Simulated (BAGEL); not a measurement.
**HF/3-21G (density fitting with qzvpp-jkfit) run of B2H2OF2 (SMILES BOB(F)F)**

What is the vertical singlet–triplet gap of B2H2OF2 at HF/3-21G (density fitting with qzvpp-jkfit)? 

The results are computed with BAGEL 1.2.2.

## (1) The structure to begin with

B2H2OF2: 7 atoms, total charge 0, spin state singlet. As SMILES, `BOB(F)F`. Geometry: relaxed at GFN2-xTB.

Bond lengths: B1–O2 1.312 Å, O2–B3 1.293 Å, B3–F4 1.327 Å, B3–F5 1.327 Å, B1–H6 1.175 Å, B1–H7 1.175 Å. Angles: B1–O2–B3 179.8°, O2–B3–F4 122.4°, O2–B3–F5 122.3°, F4–B3–F5 115.3°, O2–B1–H6 118.8°, O2–B1–H7 118.8°, H6–B1–H7 122.4°.

## (2) The energy at HF/3-21G (density fitting with qzvpp-jkfit)

Contents of input.json:

```json
{ "bagel" : [

{
  "title" : "molecule",
  "basis" : "3-21g",
  "df_basis" : "qzvpp-jkfit",
  "angstrom" : true,
  "geometry" : [
    { "atom" : "B", "xyz" : [      -0.505170,       1.206810,       0.312310 ] },
    { "atom" : "O", "xyz" : [      -0.012080,       0.030090,       0.005910 ] },
    { "atom" : "B", "xyz" : [       0.472540,      -1.130780,      -0.292770 ] },
    { "atom" : "F", "xyz" : [      -0.297330,      -2.193530,      -0.489200 ] },
    { "atom" : "F", "xyz" : [       1.776020,      -1.343350,      -0.425070 ] },
    { "atom" : "H", "xyz" : [      -0.651450,       1.482430,       1.445270 ] },
    { "atom" : "H", "xyz" : [      -0.782520,       1.948330,      -0.556450 ] }
  ]
},

{
  "title" : "hf"
},

{
  "title" : "print",
  "file" : "orbitals.molden",
  "orbitals" : true
}

]}
```

Launch:

```
$ BAGEL_NUM_THREADS=1 BAGEL input.json > input.out
```

Log:

```text
* using 1 threads per process

  ===============================================================
  ===============================================================

  *** Geometry ***

  { "atom" : "B", "xyz" : [     -0.954633,      2.280540,      0.590180 ] },
  { "atom" : "O", "xyz" : [     -0.022828,      0.056862,      0.011168 ] },
  { "atom" : "B", "xyz" : [      0.892971,     -2.136865,     -0.553255 ] },
  { "atom" : "F", "xyz" : [     -0.561872,     -4.145171,     -0.924454 ] },
  { "atom" : "F", "xyz" : [      3.356191,     -2.538564,     -0.803266 ] },
  { "atom" : "H", "xyz" : [     -1.231062,      2.801387,      2.731164 ] },
  { "atom" : "H", "xyz" : [     -1.478748,      3.681810,     -1.051538 ] },

  Number of auxiliary basis functions:      417

  Since a DF basis is specified, we compute 2- and 3-index integrals:
    o Being stored without compression. Storage requirement is 0.008 GB

  Number of basis functions:       49
  Number of electrons      :       38

    * METHOD: MOLECULE                             0.10

  *** RHF ***

  === Nuclear Repulsion ===
   154.2566924241

      * DIIS with orbital gradients will be used.

  === RHF iteration (3-21g) ===
      0       -322.57390637          0.03155614           0.02
      1       -322.70425125          0.01678549           0.02
      2       -322.74215897          0.00127737           0.02
      3       -322.74266564          0.00025943           0.02
      4       -322.74267764          0.00009168           0.02
      5       -322.74267967          0.00001587           0.02
      6       -322.74267976          0.00000259           0.02
      7       -322.74267976          0.00000058           0.02
      8       -322.74267976          0.00000022           0.02
      9       -322.74267976          0.00000005           0.02
     10       -322.74267976          0.00000002           0.02
     11       -322.74267976          0.00000001           0.02
    * SCF iteration converged.

    * Permanent dipole moment:
           (    0.244694,    -0.578952,    -0.150861) a.u.

    * METHOD: HF                                   0.36

    * METHOD: PRINT                                0.00

  ===============================================================
```

Run time: 0.62 s. Hardware: 1 thread of Arm Neoverse V2, shared host.

## (3) The triplet at the same level

Contents of input.json:

```json
{ "bagel": [

{
  "title": "molecule",
  "basis": "3-21g",
  "df_basis": "qzvpp-jkfit",
  "angstrom": "true",
  "geometry": [
    { "atom": "B", "xyz": [   -0.505170,    1.206810,    0.312310 ] },
    { "atom": "O", "xyz": [   -0.012080,    0.030090,    0.005910 ] },
    { "atom": "B", "xyz": [    0.472540,   -1.130780,   -0.292770 ] },
    { "atom": "F", "xyz": [   -0.297330,   -2.193530,   -0.489200 ] },
    { "atom": "F", "xyz": [    1.776020,   -1.343350,   -0.425070 ] },
    { "atom": "H", "xyz": [   -0.651450,    1.482430,    1.445270 ] },
    { "atom": "H", "xyz": [   -0.782520,    1.948330,   -0.556450 ] }
  ]
},
{
  "title": "uhf",
  "nopen": 2
},
{
  "title": "print",
  "file": "orbitals.molden",
  "orbitals": "true"
}

]}
```

Launch:

```
$ BAGEL_NUM_THREADS=1 BAGEL input.json > input.out
```

Log:

```text
* using 1 threads per process

  ===============================================================
  ===============================================================

  *** Geometry ***

  { "atom" : "B", "xyz" : [     -0.954633,      2.280540,      0.590180 ] },
  { "atom" : "O", "xyz" : [     -0.022828,      0.056862,      0.011168 ] },
  { "atom" : "B", "xyz" : [      0.892971,     -2.136865,     -0.553255 ] },
  { "atom" : "F", "xyz" : [     -0.561872,     -4.145171,     -0.924454 ] },
  { "atom" : "F", "xyz" : [      3.356191,     -2.538564,     -0.803266 ] },
  { "atom" : "H", "xyz" : [     -1.231062,      2.801387,      2.731164 ] },
  { "atom" : "H", "xyz" : [     -1.478748,      3.681810,     -1.051538 ] },

  Number of auxiliary basis functions:      417

  Since a DF basis is specified, we compute 2- and 3-index integrals:
    o Being stored without compression. Storage requirement is 0.008 GB

  Number of basis functions:       49
  Number of electrons      :       38

    * METHOD: MOLECULE                             0.10

  *** Open-shell HF ***

  === Nuclear Repulsion ===
   154.2566924241

      * DIIS with orbital gradients will be used.

  === UHF iteration (3-21g) ===
      0       -322.33682106          0.06228177           0.05
      1       -322.47190982          0.03323199           0.05
      2       -322.50040126          0.01783733           0.05
      3       -322.51149303          0.00082695           0.05
      4       -322.51166841          0.00041137           0.05
      5       -322.51169239          0.00008577           0.05
      6       -322.51170092          0.00004140           0.05
      7       -322.51170200          0.00002281           0.05
      8       -322.51170222          0.00000986           0.05
      9       -322.51170227          0.00000395           0.05
     10       -322.51170230          0.00000175           0.05
     11       -322.51170230          0.00000092           0.05
     12       -322.51170230          0.00000045           0.05
     13       -322.51170230          0.00000021           0.05
     14       -322.51170230          0.00000012           0.05
     15       -322.51170230          0.00000009           0.05
     16       -322.51170230          0.00000006           0.05
     17       -322.51170230          0.00000002           0.05
     18       -322.51170230          0.00000002           0.04
     19       -322.51170230          0.00000001           0.05
    * SCF iteration converged.

    * S^2 (UHF) is 2.0141

    * Permanent dipole moment:
           (    0.302221,    -0.724232,    -0.187182) a.u.

    * METHOD: UHF                                  1.03

    * METHOD: PRINT                                0.00

  ===============================================================
```

It took 1.3 s on 1 thread of Arm Neoverse V2, shared host.

## (4) Outcome

Level: HF/3-21G (density fitting with qzvpp-jkfit).

| quantity | value |
| --- | --- |
| singlet: total energy | -322.74268 Eh |
| singlet: dipole moment | 1.64 D |
| singlet: HOMO energy | -12.78 eV |
| singlet: LUMO energy | 3.09 eV |
| singlet: HOMO–LUMO gap | 15.88 eV |
| triplet: total energy | -322.51170 Eh |
| triplet: dipole moment | 2.05 D |
| triplet: ⟨S²⟩ | 2.014 |
| vertical energy of the triplet above the singlet | 6.285 eV |

What this shows: At this shape the triplet lies 6.29 eV (606 kJ/mol) above the singlet.
